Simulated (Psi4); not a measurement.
**SiCNClF2 (SMILES N#C[Si](F)(F)Cl) at wB97M-V/cc-pVDZ**

What is the energy change on altering one bond length of SiCNClF2 at wB97M-V/cc-pVDZ? 

The calculation is run with Psi4 1.11.

6 further runs of the same task are left out: 2 that didn't finish, 4 set aside as unsound or not needed.

### Step 1. The structure to begin with

SiCNClF2 has 6 atoms, charge 0, and is taken as a singlet. SMILES: `N#C[Si](F)(F)Cl`. The coordinates come from a PBE0-D4/def2-TZVP relaxation.

Bond lengths: N1–C2 1.150 Å, C2–Si3 1.827 Å, Si3–F4 1.567 Å, Si3–F5 1.567 Å, Si3–Cl6 1.998 Å. Angles: N1–C2–Si3 179.1°, C2–Si3–F4 108.2°, C2–Si3–F5 108.2°, C2–Si3–Cl6 110.3°, F4–Si3–F5 108.8°, F4–Si3–Cl6 110.6°, F5–Si3–Cl6 110.6°.

### Step 2. A single-point energy at wB97M-V/cc-pVDZ

Contents of cclf2nsi.dat:

```
memory 2200 mb

molecule {
  0 1
  N      1.925400    -1.092200     1.077400
  C      1.030100    -0.609300     0.540000
  Si    -0.394400     0.176700    -0.290300
  F     -1.487900    -0.920300    -0.527700
  F      0.087600     0.719200    -1.679000
  Cl    -1.118900     1.661900     0.833400
  units angstrom
  symmetry c1
}

set {
  basis cc-pVDZ
  puream true
  e_convergence 1e-09
  d_convergence 1e-08
  scf_type pk
  dft_radial_points 99
  dft_spherical_points 590
}

energy('wb97m-v')
```

Started as:

```
$ psi4 cclf2nsi.dat cclf2nsi.out -n 1
```

cclf2nsi.out:

```text
Psi4 1.11 release

   => Loading Basis Set <=

    Name: CC-PVDZ
    Role: ORBITAL
    Keyword: BASIS

         ---------------------------------------------------------
                                   SCF
                              RKS Reference
                        1 Threads,   2098 MiB Core
         ---------------------------------------------------------

  ==> Geometry <==

    Molecular point group: c1
    Full point group: C1

    Geometry (in Angstrom), charge = 0, multiplicity = 1:

       Center              X                  Y                   Z               Mass
    ------------   -----------------  -----------------  -----------------  -----------------
         N            2.220341114848    -1.380763807680     1.072165668021    14.003074004430
         C            1.325041114848    -0.897863807680     0.534765668021    12.000000000000
         SI          -0.099458885152    -0.111863807680    -0.295534331979    27.976926534650
         F           -1.192958885152    -1.208863807680    -0.532934331979    18.998403162730
         F            0.382541114848     0.430636192320    -1.684234331979    18.998403162730
         CL          -0.823958885152     1.373336192320     0.828165668021    34.968852682000

  Running in c1 symmetry.

  Rotational constants: A =      0.09481  B =      0.06313  C =      0.05244 [cm^-1]
  Rotational constants: A =   2842.36767  B =   1892.49651  C =   1572.24087 [MHz]
  Nuclear repulsion =  351.977762816507550

  Charge       = 0
  Multiplicity = 1
  Electrons    = 62
  Nalpha       = 31
  Nbeta        = 31

  ==> Algorithm <==

  SCF Algorithm Type is PK.
  DIIS enabled.
  MOM disabled.
  Fractional occupation disabled.
  Guess Type is SAD.
  Energy threshold   = 1.00e-09
  Density threshold  = 1.00e-08
  Integral threshold = 1.00e-12

  ==> Primary Basis <==

  Basis Set: CC-PVDZ
    Blend: CC-PVDZ
    Number of shells: 40
    Number of basis functions: 92
    Number of Cartesian functions: 98
    Spherical Harmonics?: true
    Max angular momentum: 2

  ==> DFT Potential <==

   => LibXC <=

    Version 7.1.2

   => Composite Functional: WB97M-V <=

    wB97M-V Hyb-GGA Exchange-Correlation Functional

    Deriv               =              1
    GGA                 =           TRUE
    Meta                =           TRUE

    Exchange Hybrid     =           TRUE
    MP2 Hybrid          =          FALSE

   => Exchange-Correlation Functionals <=

    1.0000   wB97M-V exchange-correlation functional

   => Exact (HF) Exchange <=

    0.8500            HF,LR [omega = 0.3000]
    0.1500               HF

   => LibXC Density Thresholds  <==

    XC_HYB_MGGA_XC_WB97M_V:  1.00E-13

   => VV10 Non-Local Parameters <=

    VV10 B              =     6.0000E+00
    VV10 C              =     1.0000E-02

   => Molecular Quadrature <=

    Radial Scheme          =       TREUTLER
    Pruning Scheme         =           NONE
    Nuclear Scheme         =       TREUTLER

    Blocking Scheme        =         OCTREE
    BS radius alpha        =              1
    Pruning alpha          =              1
    Radial Points          =             99
    Spherical Points       =            590
    Total Points           =         331861
    Total Blocks           =           2473
    Max Points             =            256
    Max Functions          =             92
    Weights Tolerance      =       1.00E-15

  ==> Integral Setup <==

  Using in-core PK algorithm.
   Calculation information:
      Number of atoms:                   6
      Number of AO shells:              40
      Number of primitives:            188
      Number of atomic orbitals:        98
      Number of basis functions:        92

      Integral cutoff                 1.00e-12
      Number of threads:                 1

  Performing in-core PK
  Using 27458343 doubles for integral storage.
  We computed 299637 shell quartets total.
  Whereas there are 336610 unique shell quartets.

  Computing range-separated integrals for PK
  We computed 299637 wK shell quartets total.
  Whereas there are 336610 wK unique shell quartets.

  ==> DiskJK: Disk-Based J/K Matrices <==

    J tasked:                  Yes
    K tasked:                  Yes
    wK tasked:                 Yes
    Omega:               3.000E-01
    Memory [MiB]:              546
    Schwarz Cutoff:          1E-12

  Cached 50.0% of DFT collocation blocks in 0.825 [GiB].

  Minimum eigenvalue in the overlap matrix is 6.2588948083E-03.
  Reciprocal condition number of the overlap matrix is 1.7112027232E-03.
    Using symmetric orthogonalization.

  ==> Pre-Iterations <==

  SCF Guess: Superposition of Atomic Densities via on-the-fly atomic UHF (no occupation information).

   -------------------------
    Irrep   Nso     Nmo
   -------------------------
     A         92      92
   -------------------------
    Total      92      92
   -------------------------

  ==> Iterations <==

                        Total Energy        Delta E     RMS |[F,P]|

   @RKS iter SAD: -1041.45412345075329   -1.04145e+03   0.00000e+00
   @RKS iter   1: -1042.17443819816845   -7.20315e-01   6.03858e-03 ADIIS/DIIS
   @RKS iter   2: -1042.14442704609746    3.00112e-02   7.13987e-03 ADIIS/DIIS
   @RKS iter   3: -1042.29939794040274   -1.54971e-01   9.12280e-04 ADIIS/DIIS
   @RKS iter   4: -1042.30227087560502   -2.87294e-03   3.58789e-04 ADIIS/DIIS
   @RKS iter   5: -1042.30269296558208   -4.22090e-04   8.15733e-05 DIIS
   @RKS iter   6: -1042.30271919909342   -2.62335e-05   1.34448e-05 DIIS
   @RKS iter   7: -1042.30272027545334   -1.07636e-06   3.31652e-06 DIIS
   @RKS iter   8: -1042.30272036266319   -8.72099e-08   9.71605e-07 DIIS
   @RKS iter   9: -1042.30272037198688   -9.32368e-09   1.91290e-07 DIIS
   @RKS iter  10: -1042.30272037238637   -3.99496e-10   6.33479e-08 DIIS
   @RKS iter  11: -1042.30272037243367   -4.72937e-11   1.76202e-08 DIIS
   @RKS iter  12: -1042.30272037243935   -5.68434e-12   6.53859e-09 DIIS
  Energy and wave function converged.

  ==> Post-Iterations <==

   Electrons on quadrature grid:
      Ntotal   =   62.0000015576 ; deviation = 1.558e-06

    Orbital Energies [Eh]
    ---------------------

    Doubly Occupied:

       1A   -101.922399     2A    -66.593955     3A    -24.965506
       4A    -24.965468     5A    -14.564782     6A    -10.410693
       7A     -9.690878     8A     -7.393286     9A     -7.387172
      10A     -7.387170    11A     -5.610045    12A     -3.925517
      13A     -3.924722    14A     -3.923030    15A     -1.393857
      16A     -1.373130    17A     -1.065459    18A     -1.005195
      19A     -0.760255    20A     -0.671714    21A     -0.652930
      22A     -0.632025    23A     -0.591696    24A     -0.589595
      25A     -0.574327    26A     -0.544383    27A     -0.499593
      28A     -0.489940    29A     -0.483794    30A     -0.472295
      31A     -0.465243

    Virtual:

      32A      0.039977    33A      0.043236    34A      0.100843
      35A      0.180503    36A      0.201086    37A      0.202369
      38A      0.226444    39A      0.285277    40A      0.360198
      41A      0.368338    42A      0.465888    43A      0.494570
      44A      0.494939    45A      0.541254    46A      0.587629
      47A      0.604338    48A      0.650529    49A      0.664602
      50A      0.698129    51A      0.715272    52A      0.756105
      53A      0.771056    54A      0.816393    55A      0.844897
      56A      0.890782    57A      0.917317    58A      0.918638
      59A      0.945051    60A      0.946656    61A      0.988372
      62A      1.174384    63A      1.190679    64A      1.198926
      65A      1.303115    66A      1.306669    67A      1.321475
      68A      1.326805    69A      1.418286    70A      1.419024
      71A      1.488311    72A      1.494685    73A      1.527229
      74A      1.640989    75A      1.968755    76A      1.969752
      77A      2.301814    78A      2.369057    79A      2.509658
      80A      2.511726    81A      2.564591    82A      2.922311
      83A      3.602034    84A      3.617027    85A      3.625422
      86A      3.630791    87A      3.641065    88A      3.708554
      89A      3.748954    90A      3.809205    91A      3.945007
      92A      3.952758

    Final Occupation by Irrep:
              A
    DOCC [    31 ]
    NA   [    31 ]
    NB   [    31 ]

  @RKS Final Energy: -1042.30272037243935

   => Energetics <=

    Nuclear Repulsion Energy =            351.9777628165075498
    One-Electron Energy =               -2139.7208672246356400
    Two-Electron Energy =                 807.4308197633957889
    DFT Exchange-Correlation Energy =     -62.2456165193127546
    Empirical Dispersion Energy =           0.0000000000000000
    VV10 Nonlocal Energy =                  0.2551807916056893
    Total Energy =                      -1042.3027203724393530

Computation Completed

Properties will be evaluated at   0.000000,   0.000000,   0.000000 [a0]

Properties computed using the SCF density matrix

 Multipole Moments:

 ------------------------------------------------------------------------------------
     Multipole            Electronic (a.u.)      Nuclear  (a.u.)        Total (a.u.)
 ------------------------------------------------------------------------------------

 L = 1.  Multiply by 2.5417464519 to convert [e a0] to [Debye]
 Dipole X            :         -2.0626264            1.5101730           -0.5524535
 Dipole Y            :          0.9595296           -0.5214814            0.4380481
 Dipole Z            :         -1.4566655            1.3238881           -0.1327774
 Magnitude           :                                                    0.7174405

 ------------------------------------------------------------------------------------

	total time  =         76 seconds =       1.27 minutes

    Psi4 run time: 0:01:16.41
```

Run time: 77 s. Hardware: 1 thread of Intel Xeon 6975P-C (Granite Rapids), shared host; peak memory 1.4 GiB.

[end of part 1 of 2]
